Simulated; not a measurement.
**TePd: one candidate of a structure search**

Aim: relax a trial structure of TePd and see where it ends.

Method: DFT PBE, scalar-relativistic, plane waves, PAW.

## (1) The structure to begin with

The structure is tetragonal, space group P4mm (No. 99). The conventional cell has a = 3.404 Å, b = 3.404 Å, c = 4.818 Å, α = 90.00°, β = 90.00°, γ = 90.00°. Te (site symmetry 4mm) has 4 Pd at 2.54 Å in its first shell of neighbours. Around Pd (site symmetry 4mm) lie 4 Te at 2.54 Å.

Structure file:

```xyz
2
Lattice="3.4035 0.0000 0.0000 0.0000 3.4035 0.0000 0.0000 0.0000 4.8180" Properties=species:S:1:pos:R:3 pbc="T T T"
Te    1.7018    1.7018    0.8995
Pd    0.0000    0.0000    1.6977
```

The cell is invented: random cell by space group and Wyckoff sites (P4mm, No. 99). Its size is a rough estimate.

## (2) A first look at the guess

Input file input.yaml:

```yaml
crystal:
  lattice:
    - [3.40354099, 0.0, 0.0]
    - [0.0, 3.40354099, 0.0]
    - [0.0, 0.0, 4.81797725]
  atoms:
    - { symbol: Te, position: [0.5, 0.5, 0.18668989] }
    - { symbol: Pd, position: [0.0, 0.0, 0.3523733] }
basis:
  ecutwfc: 420
kpoints:
  mp_grid: { grid: [6, 6, 4] }
hamiltonian:
  xc: pbe
scf:
  occupations: { method: gaussian, width: 0.1 }
  lower_state_search: "off"
output:
  forces: true
  stress: true
  eigenvalues: true
```

Command:

```console
$ dft run input.yaml --threads 1 --pin off --max-ram 2560MiB --backend cpu --events-out ev --progress --plain --runs-dir out
```

Standard output, cut to the lines that bear on the results:

```text
Warning: RAYON_NUM_THREADS=1 ignored (pool sized by the plan → 1); use --threads N
[...]
Pseudopotentials: kind: paw
Pseudopotential: Te, paw, valence charge 16, recommended cutoff 420 eV (normal), Te.paw
Pseudopotential: Pd, paw, valence charge 18, recommended cutoff 420 eV (normal), Pd.paw
Functional definition: PBE
[...]
Crystal: 2 atoms, lattice volume = 55.812 Å³
Basis set: ecut = 420 eV, 1061 PW (Γ), exchange–correlation on 48×48×72 points (8 copies of the dense FFT grid, shifted against one another)
Bands: 21, of which v1, the nominal top of the filled ones, is band 17 counted from 1 (16 counted from 0)
Symmetry: 8 space group operations
Space group: P4mm (ITA 99), of the structure as read, at distance tolerance 3.8e-5 Å
[...]
SCF iter   6: F=-13952.609016 eV  HF=-13952.609016 eV  |F-HF|=2.35e-8  |Δ(HF+E_count)|=   2.12e-7  Δρ=7.41e-6  dr2=1.75e-8  ethr=2.94e-10  ⟨swp⟩=7.0  Hψ=3044  notcnv=0
[...]
SCF converged after 6 iterations
Free energy (F): -13952.609016 eV
[...]
E sigma→0 (E₀):  -13952.606870 eV
Entropy (-TS):   -0.004293 eV (-2.146 meV/atom)
Fermi energy:    10.292073 eV
[...]
--- Forces (eV/Å), atoms counted from 1 ---
  atom   1  Te    -0.00000000     0.00000000    -1.77425652
  atom   2  Pd    -0.00000000     0.00000000     1.77430377
[...]
--- Stress (GPa, compression-positive) ---
       17.012962       0.000000       0.000000
        0.000000      17.012962       0.000000
       -0.000000       0.000000       4.087916
  P = ⅓ Tr σ = 12.7046 GPa (127.046 kbar)
--- Band table (eV; the first three rows and the last of 30) ---
[... band rows left out ...]
[...]
```

Wall time 3 s (1 thread of Arm Neoverse V1, shared host); peak memory 0.32 GiB.

From the probe: pressure 12.7 GPa, largest force 1.77 eV/Å, gap on this mesh none (metal). A cheap, loose relaxation comes first.

## (3) Coarse relaxation

input.yaml, as its differences from that of step 2:

```diff
@@ -21 +21,6 @@
   eigenvalues: true
+relax:
+  adjacent_minimum: "off"
+  f_tol: 0.04
+  max_steps: 70
+  cell: { stress_tol: 0.4 }
```

Command:

```console
$ dft run input.yaml --threads 1 --pin off --max-ram 2560MiB --backend cpu --events-out ev --progress --plain --runs-dir out
```

Standard output:

```text
Warning: RAYON_NUM_THREADS=1 ignored (pool sized by the plan → 1); use --threads N
Engine: dft, aarch64-unknown-linux-gnu
[... 4 set-up lines as earlier in the session ...]
  parameter kappa = 0.804
  parameter beta = 0.06672455060314922
  exchange = pbe_x(kappa = kappa, mu = beta*pi^2/3)
  correlation = pbe_c(beta = beta)
Crystal: 2 atoms, lattice volume = 55.812 Å³
Basis set: ecut = 420 eV, 1061 PW (Γ), exchange–correlation on 48×48×72 points (8 copies of the dense FFT grid, shifted against one another)
Bands: 21, of which v1, the nominal top of the filled ones, is band 17 counted from 1 (16 counted from 0)
[... 2 set-up lines as earlier in the session ...]
k-points: 30 of 144 (time reversal used)
Non-local potential: Te, projectors of the file, l = 0: 2, l = 1: 2, l = 2: 2, l = 3: 2
Non-local potential: Pd, projectors of the file, l = 0: 2, l = 1: 2, l = 2: 2, l = 3: 1
PAW form: soft (Blöchl's): semilocal exchange-correlation on the pseudo side does not see the compensation charge
PAW one-centre angular grid: Te, 590 points (default); XC on 64 Gauss nodes
PAW one-centre angular grid: Pd, 590 points (default); XC on 64 Gauss nodes
Initial density: superposition of atomic densities (neutral atoms: chi_scale 0, normalization atom), corrected by the library's trained network
Initial wavefunctions: pseudopotential atomic-orbital guess
Functional: x = pbe(κ = 0.804, μ = 0.2195149727645171), c = pbe(β = 0.06672455060314922)
SCF iter   1: F=—  HF=-13952.611121 eV  |F-HF|=—  |Δ(HF+E_count)|=         —  Δρ=5.19e-3  dr2=1.80e-2  ethr=1.77e-3  ⟨swp⟩=5.7  Hψ=3002  notcnv=0
preconditioner: auto → LDOS  [metal: Δε(μ)=0.030 eV  Ē_g=9.145 eV  σ=0.100 eV  W_gap=0.17  n_scr=14 (ndim 8)  ℏωp=19.9 eV  f_vac=0.218  D(μ)=0.84/eV (n_scr^D=2)  β→1.0]
SCF iter   2: F=—  HF=-13952.610950 eV  |F-HF|=—  |Δ(HF+E_count)|=   1.70e-4  Δρ=3.30e-3  dr2=7.45e-3  ethr=5.30e-5  ⟨swp⟩=2.0  Hψ=1189  notcnv=0
SCF iter   3: F=—  HF=-13952.609099 eV  |F-HF|=—  |Δ(HF+E_count)|=   1.85e-3  Δρ=7.41e-4  dr2=4.34e-4  ethr=2.19e-5  ⟨swp⟩=2.9  Hψ=1095  notcnv=0
SCF iter   4: F=—  HF=-13952.609014 eV  |F-HF|=—  |Δ(HF+E_count)|=   8.53e-5  Δρ=1.70e-4  dr2=1.53e-5  ethr=1.28e-6  ⟨swp⟩=2.1  Hψ=851  notcnv=0
SCF iter   5: F=—  HF=-13952.609016 eV  |F-HF|=—  |Δ(HF+E_count)|=   2.15e-6  Δρ=3.78e-5  dr2=6.85e-7  ethr=4.49e-8  ⟨swp⟩=3.0  Hψ=1135  notcnv=0
SCF iter   6: F=-13952.609016 eV  HF=-13952.609016 eV  |F-HF|=2.35e-8  |Δ(HF+E_count)|=   2.12e-7  Δρ=7.41e-6  dr2=1.75e-8  ethr=2.94e-10  ⟨swp⟩=7.0  Hψ=3035  notcnv=0
SCF 1 converged in 6 iterations: F = -13952.609016 eV  dr2 = 1.75e-8
relax step   1: F+E_penalty+E_count = -13952.60901610 eV  Δ(F+E_penalty+E_count) = +0.000e0 eV  max|allowed force component| = 1.774e0 eV/Å  Δτ_max = 0.0000 Å  P = +12.705 GPa  Ω = 55.812 Å³  (6 SCF iters, dr2 threshold 1.00e-7 eV, accepted)
Crystal: 2 atoms, lattice volume = 61.734 Å³
Basis set: ecut = 420 eV, 1189 PW (Γ), exchange–correlation on 48×48×72 points (8 copies of the dense FFT grid, shifted against one another)
Initial density: handed on by an earlier stage of this run
Initial wavefunctions: those handed on with the density
iter 1 solved again at ethr=9.62e-4 eV; its pass at ethr=3.10e-3 eV (dr2=3.27e-1 eV) is discarded
SCF iter   1: F=—  HF=-13952.985037 eV  |F-HF|=—  |Δ(HF+E_count)|=         —  Δρ=1.94e-2  dr2=3.29e-1  ethr=9.62e-4  ⟨swp⟩=1.0  Hψ=4193  notcnv=0
preconditioner: auto → none  [insulator: Δε(μ)=0.186 eV  Ē_g=8.159 eV  σ=0.100 eV  W_gap=0.81  n_scr=14 (ndim 8)  ℏωp=18.9 eV  f_vac=0.199  D(μ)=0.36/eV (n_scr^D=0)  ε∞_Penn≈6.4]
SCF iter   2: F=—  HF=-13953.002914 eV  |F-HF|=—  |Δ(HF+E_count)|=   1.79e-2  Δρ=2.55e-2  dr2=5.64e-1  ethr=9.62e-4  ⟨swp⟩=3.8  Hψ=1324  notcnv=0
SCF iter   3: F=—  HF=-13952.907333 eV  |F-HF|=—  |Δ(HF+E_count)|=   9.56e-2  Δρ=5.66e-3  dr2=6.09e-3  ethr=9.62e-4  ⟨swp⟩=2.1  Hψ=1108  notcnv=0  defer=2
SCF iter   4: F=—  HF=-13952.907604 eV  |F-HF|=—  |Δ(HF+E_count)|=   2.71e-4  Δρ=2.62e-3  dr2=1.10e-3  ethr=1.79e-5  ⟨swp⟩=2.2  Hψ=858  notcnv=0  defer=2
SCF iter   5: F=—  HF=-13952.907970 eV  |F-HF|=—  |Δ(HF+E_count)|=   3.66e-4  Δρ=3.97e-4  dr2=5.33e-5  ethr=3.25e-6  ⟨swp⟩=2.1  Hψ=1049  notcnv=0  defer=2
SCF iter   6: F=—  HF=-13952.907926 eV  |F-HF|=—  |Δ(HF+E_count)|=   4.37e-5  Δρ=7.83e-5  dr2=1.96e-6  ethr=1.57e-7  ⟨swp⟩=2.0  Hψ=848  notcnv=0  defer=2
SCF iter   7: F=-13952.907927 eV  HF=-13952.907927 eV  |F-HF|=3.58e-8  |Δ(HF+E_count)|=   5.44e-7  Δρ=2.28e-5  dr2=1.68e-7  ethr=5.88e-10  ⟨swp⟩=7.4  Hψ=3108  notcnv=0
SCF 2 converged in 7 iterations: F = -13952.907927 eV  dr2 = 1.68e-7
relax step   2: F+E_penalty+E_count = -13952.90792686 eV  Δ(F+E_penalty+E_count) = -2.989e-1 eV  max|allowed force component| = 5.755e-1 eV/Å  Δτ_max = 0.1268 Å  P = -3.269 GPa  Ω = 61.734 Å³  energy of the carried Pulay correction = -1.350e-3 eV  (7 SCF iters, dr2 threshold 2.00e-7 eV, accepted)
Crystal: 2 atoms, lattice volume = 60.853 Å³
Basis set: ecut = 420 eV, 1179 PW (Γ), exchange–correlation on 48×48×72 points (8 copies of the dense FFT grid, shifted against one another)
iter 1 solved again at ethr=1.34e-4 eV; its pass at ethr=3.10e-3 eV (dr2=4.54e-2 eV) is discarded
SCF iter   1: F=—  HF=-13952.958489 eV  |F-HF|=—  |Δ(HF+E_count)|=         —  Δρ=8.07e-3  dr2=4.53e-2  ethr=1.34e-4  ⟨swp⟩=1.0  Hψ=3957  notcnv=0
preconditioner: auto → LDOS  [metal: Δε(μ)=0.031 eV  Ē_g=8.158 eV  σ=0.100 eV  W_gap=0.17  n_scr=14 (ndim 8)  ℏωp=19.0 eV  f_vac=0.199  D(μ)=0.76/eV (n_scr^D=2)  β→1.0]
SCF iter   2: F=—  HF=-13952.957097 eV  |F-HF|=—  |Δ(HF+E_count)|=   1.39e-3  Δρ=6.69e-3  dr2=3.42e-2  ethr=1.33e-4  ⟨swp⟩=2.0  Hψ=1230  notcnv=0
SCF iter   3: F=—  HF=-13952.946395 eV  |F-HF|=—  |Δ(HF+E_count)|=   1.07e-2  Δρ=5.72e-4  dr2=1.69e-4  ethr=1.01e-4  ⟨swp⟩=2.0  Hψ=976  notcnv=0
SCF iter   4: F=—  HF=-13952.946312 eV  |F-HF|=—  |Δ(HF+E_count)|=   8.30e-5  Δρ=1.58e-4  dr2=9.49e-6  ethr=4.96e-7  ⟨swp⟩=2.0  Hψ=1142  notcnv=0
SCF iter   5: F=—  HF=-13952.946312 eV  |F-HF|=—  |Δ(HF+E_count)|=   1.93e-7  Δρ=4.61e-5  dr2=9.82e-7  ethr=2.79e-8  ⟨swp⟩=2.0  Hψ=1017  notcnv=0
SCF iter   6: F=-13952.946312 eV  HF=-13952.946312 eV  |F-HF|=4.97e-9  |Δ(HF+E_count)|=   6.92e-8  Δρ=5.67e-6  dr2=2.18e-8  ethr=5.88e-10  ⟨swp⟩=6.5  Hψ=2782  notcnv=0
SCF 3 converged in 6 iterations: F = -13952.946312 eV  dr2 = 2.18e-8
relax step   3: F+E_penalty+E_count = -13952.94631221 eV  Δ(F+E_penalty+E_count) = -3.839e-2 eV  max|allowed force component| = 1.586e-4 eV/Å  Δτ_max = 0.0576 Å  P = -1.106 GPa  Ω = 60.853 Å³  energy of the carried Pulay correction = -1.158e-3 eV  (6 SCF iters, dr2 threshold 2.00e-7 eV, accepted)
Crystal: 2 atoms, lattice volume = 59.220 Å³
Basis set: ecut = 420 eV, 1171 PW (Γ), exchange–correlation on 48×48×72 points (8 copies of the dense FFT grid, shifted against one another)
iter 1 solved again at ethr=2.34e-5 eV; its pass at ethr=3.10e-3 eV (dr2=7.94e-3 eV) is discarded
SCF iter   1: F=—  HF=-13952.956153 eV  |F-HF|=—  |Δ(HF+E_count)|=         —  Δρ=3.05e-3  dr2=7.97e-3  ethr=2.34e-5  ⟨swp⟩=1.0  Hψ=3875  notcnv=0
preconditioner: auto → none  [insulator: Δε(μ)=0.102 eV  Ē_g=8.302 eV  σ=0.100 eV  W_gap=0.53  n_scr=14 (ndim 8)  ℏωp=19.3 eV  f_vac=0.189  D(μ)=0.56/eV (n_scr^D=0)  ε∞_Penn≈6.4]
SCF iter   2: F=—  HF=-13952.955810 eV  |F-HF|=—  |Δ(HF+E_count)|=   3.43e-4  Δρ=3.29e-3  dr2=9.16e-3  ethr=2.34e-5  ⟨swp⟩=2.0  Hψ=846  notcnv=0
SCF iter   3: F=—  HF=-13952.954175 eV  |F-HF|=—  |Δ(HF+E_count)|=   1.64e-3  Δρ=9.26e-4  dr2=4.82e-4  ethr=2.34e-5  ⟨swp⟩=2.0  Hψ=807  notcnv=0
SCF iter   4: F=—  HF=-13952.954101 eV  |F-HF|=—  |Δ(HF+E_count)|=   7.33e-5  Δρ=4.31e-4  dr2=3.54e-5  ethr=1.42e-6  ⟨swp⟩=2.0  Hψ=745  notcnv=0
SCF iter   5: F=—  HF=-13952.954065 eV  |F-HF|=—  |Δ(HF+E_count)|=   3.60e-5  Δρ=8.01e-5  dr2=1.30e-6  ethr=1.04e-7  ⟨swp⟩=2.5  Hψ=984  notcnv=0
SCF iter   6: F=-13952.954066 eV  HF=-13952.954066 eV  |F-HF|=6.26e-9  |Δ(HF+E_count)|=   2.92e-7  Δρ=1.42e-5  dr2=6.15e-8  ethr=5.88e-10  ⟨swp⟩=6.3  Hψ=2934  notcnv=0
SCF 4 converged in 6 iterations: F = -13952.954066 eV  dr2 = 6.15e-8
relax step   4: F+E_penalty+E_count = -13952.95406574 eV  Δ(F+E_penalty+E_count) = -7.754e-3 eV  max|allowed force component| = 2.156e-2 eV/Å  Δτ_max = 0.0201 Å  P = -0.114 GPa  Ω = 59.220 Å³  energy of the carried Pulay correction = -7.938e-4 eV  (6 SCF iters, dr2 threshold 2.00e-7 eV, accepted)
Basis set: ecut = 420 eV, 1171 PW (Γ), exchange–correlation on 48×48×64 points (8 copies of the dense FFT grid, shifted against one another)
Initial wavefunctions: pseudopotential atomic-orbital guess (no wavefunctions were taken with the density)
iter 1 solved again at ethr=1.14e-7 eV; its pass at ethr=3.10e-3 eV (dr2=3.87e-5 eV) is discarded
SCF iter   1: F=—  HF=-13952.953650 eV  |F-HF|=—  |Δ(HF+E_count)|=         —  Δρ=3.41e-4  dr2=2.43e-6  ethr=1.14e-7  ⟨swp⟩=3.7  Hψ=4653  notcnv=0
preconditioner: auto → none  [insulator: Δε(μ)=0.101 eV  Ē_g=8.311 eV  σ=0.100 eV  W_gap=0.52  n_scr=14 (ndim 8)  ℏωp=19.3 eV  f_vac=0.190  D(μ)=0.56/eV (n_scr^D=0)  ε∞_Penn≈6.4]
SCF iter   2: F=—  HF=-13952.954497 eV  |F-HF|=—  |Δ(HF+E_count)|=   8.47e-4  Δρ=1.69e-4  dr2=6.41e-7  ethr=7.15e-9  ⟨swp⟩=2.1  Hψ=872  notcnv=0
SCF iter   3: F=—  HF=-13952.954772 eV  |F-HF|=—  |Δ(HF+E_count)|=   2.76e-4  Δρ=5.68e-5  dr2=1.94e-6  ethr=1.89e-9  ⟨swp⟩=2.0  Hψ=1140  notcnv=0  recentre
SCF iter   4: F=—  HF=-13952.954777 eV  |F-HF|=—  |Δ(HF+E_count)|=   4.98e-6  Δρ=1.92e-5  dr2=4.45e-8  ethr=1.89e-9  ⟨swp⟩=2.0  Hψ=864  notcnv=0
SCF iter   5: F=—  HF=-13952.954780 eV  |F-HF|=—  |Δ(HF+E_count)|=   3.03e-6  Δρ=6.25e-6  dr2=2.01e-9  ethr=1.31e-10  ⟨swp⟩=2.1  Hψ=817  notcnv=0
SCF iter   6: F=-13952.954781 eV  HF=-13952.954781 eV  |F-HF|=2.20e-9  |Δ(HF+E_count)|=   3.57e-7  Δρ=7.46e-7  dr2=1.78e-10  ethr=3.76e-12  ⟨swp⟩=5.8  Hψ=2507  notcnv=0
SCF 5 converged in 6 iterations: F = -13952.954781 eV  dr2 = 1.78e-10
relax step   5: F+E_penalty+E_count = -13952.95478079 eV  Δ(F+E_penalty+E_count) = -7.150e-4 eV  max|allowed force component| = 2.155e-2 eV/Å  Δτ_max = 0.0000 Å  P = -0.126 GPa  Ω = 59.220 Å³  stress off target by 1.70e-1 GPa  SCF on the basis re-selected at this cell (its energy is not comparable with the rows above)  (6 SCF iters)
basis re-selected at this cell: Δ(F+E_penalty+E_count) = -7.150e-4 eV, ΔP = -0.012 GPa vs the last step (what re-selecting the basis moved, of the pressure what is left beyond the Pulay correction that the steps carried, after the strain that the cell walked since its last selection, with what the two solves' SCF thresholds leave and, on support functions, any second-order correction that the steps lacked; it is no measure of the basis error at this ecutwfc). The dense FFT grid was sized anew with the basis: this SCF ran on 24×24×32 points, the steps before it on 24×24×36, so part of this shift can come from that change (see relax.cell in the input reference). This SCF's stress stands 1.70e-1 GPa from its target on what of the cell is left free (relax.cell.stress_tol is 4.00e-1 GPa) and its largest allowed force component is 2.16e-2 eV/Å (relax.f_tol is 4.00e-2 eV/Å): within both
SCF converged after 6 iterations
Free energy (F): -13952.954781 eV
Harris-Foulkes:  -13952.954781 eV  (|F-HF|=2.20e-9)
Internal energy: -13952.951981 eV  (E = F + TS)
E sigma→0 (E₀):  -13952.953381 eV
Entropy (-TS):   -0.002799 eV (-1.400 meV/atom)
Fermi energy:    9.273463 eV
--- Per-component energies (eV) ---
  E_band       = -591.138667
  E_kinetic    = 695.331074
  E_local      = -4605.804478  (includes V_loc(G=0)·N_el)
  E_nonlocal   = -91.776966
  E_hartree    = 2218.665704
  E_xc         = -292.111813
  E_vxc        = -314.512897  (∫ρ·V_xc dr)
  E_paw        = -8414.085855  (= ΣΔE_a)
  E_vpaw       = -711.707545  (= ΣTr[D̂ρ^β])
  E_aug_tail   = 0.000026  (compensation charges beyond the density's cutoff)
  E_ewald      = -3463.169674
  E_smearing   = -0.002799  (= −TS)
  E_closure    = -0.000000  (closes the sum)
  Σ components = -13952.954781   (vs F -13952.954781, Δ=0.00e0)
--- Forces (eV/Å), atoms counted from 1 ---
  atom   1  Te    -0.00000000     0.00000000    -0.02155314
  atom   2  Pd     0.00000000     0.00000000     0.02154828
  max |Σ_I F_I| component: 4.86e-6 eV/Å
--- Stress (GPa, compression-positive) ---
       -0.103749       0.000000      -0.000000
        0.000000      -0.103749       0.000000
       -0.000000       0.000000      -0.169827
  P = ⅓ Tr σ = -0.1258 GPa (-1.258 kbar)
--- Band table (eV; the first three rows and the last of 30) ---
  k-point 0: bands = ["-75.0589", "-40.9443", "-40.9443", "-40.5742", "-28.0926", "-28.0826", "-27.9797", "-27.9797", "-27.9529", "-3.4209", "5.0850", "5.5497", "6.3101", "6.3101", "6.4565", "8.4371", "9.7871", "9.7871", "10.8446", "14.4186", "16.6058"]
  k-point 1: bands = ["-75.0589", "-40.9443", "-40.9443", "-40.5743", "-28.0926", "-28.0826", "-27.9797", "-27.9797", "-27.9528", "-3.3670", "4.7976", "5.5571", "6.2812", "6.2812", "6.4573", "7.8123", "9.8894", "9.8894", "12.5387", "14.6243", "16.5901"]
  k-point 2: bands = ["-75.0589", "-40.9442", "-40.9442", "-40.5743", "-28.0925", "-28.0826", "-27.9798", "-27.9798", "-27.9527", "-3.3112", "4.4987", "5.5646", "6.2532", "6.2532", "6.4580", "7.5447", "9.9942", "9.9942", "14.3358", "14.6350", "16.5733"]
  k-point 29: bands = ["-75.0581", "-40.9554", "-40.9554", "-40.5726", "-28.0898", "-28.0629", "-27.9836", "-27.9836", "-27.9427", "-1.5067", "4.1585", "4.1585", "5.9083", "7.1781", "7.2432", "7.9145", "7.9145", "10.1857", "10.9286", "13.9226", "13.9226"]
--- Relaxed structure (4 steps of the walk, 4 accepted, 1 SCFs on fresh bases) ---
  F+E_penalty+E_count = -13952.95478079 eV   max|allowed force component| = 2.155e-2 eV/Å   (the final SCF, on the basis selected at the relaxed cell)
  cell:  # Å, volume = 59.2200 Å³
    - [3.5382655104518013, 1.200679988613758e-33, 1.0806119897523824e-32]
    - [1.200679988613758e-33, 3.5382655104518013, 0.0]
    - [1.5296904012618374e-32, 0.0, 4.730291641790322]
  atoms:
    - { symbol: Te, position: [0.5, 0.5, 0.16814887613113264] }
    - { symbol: Pd, position: [-4.385420100082614e-34, -6.588873714519077e-83, 0.3709143138688674] }
```

Run time: 20 s. Hardware: 1 thread of Arm Neoverse V1, shared host; peak memory 0.35 GiB.

Relaxation path:

```
step  energy from step 1 (eV/cell)  largest force component (eV/Å)  pressure (GPa)  volume (Å³)
   1                        0.0000                          1.7743           12.70        55.81
   2                       -0.2989                          0.5755           -3.27        61.73
   3                       -0.3373                          0.0002           -1.11        60.85
   4                       -0.3450                          0.0216           -0.11        59.22
   5                       -0.3458                          0.0216           -0.13        59.22
```

Step 1 is the start. Step 5 repeats the geometry before it on a plane-wave basis chosen anew for that cell, so its energy need not be comparable with the rows above.

|  | before | after | change |
| --- | --- | --- | --- |
| a (Å) | 3.404 | 3.538 | +4.0 % |
| b (Å) | 3.404 | 3.538 | +4.0 % |
| c (Å) | 4.818 | 4.730 | -1.8 % |
| volume (Å³/atom) | 27.91 | 29.61 | +6.1 % |
| shortest distance (Å) | 2.536 | 2.679 | +5.7 % |
| space group (0.01 Å) | P4mm | P4mm | same |

The run keeps the 8 symmetry operations of the start, so it could not have lowered the symmetry.

(Continued in part 2 of 3.)
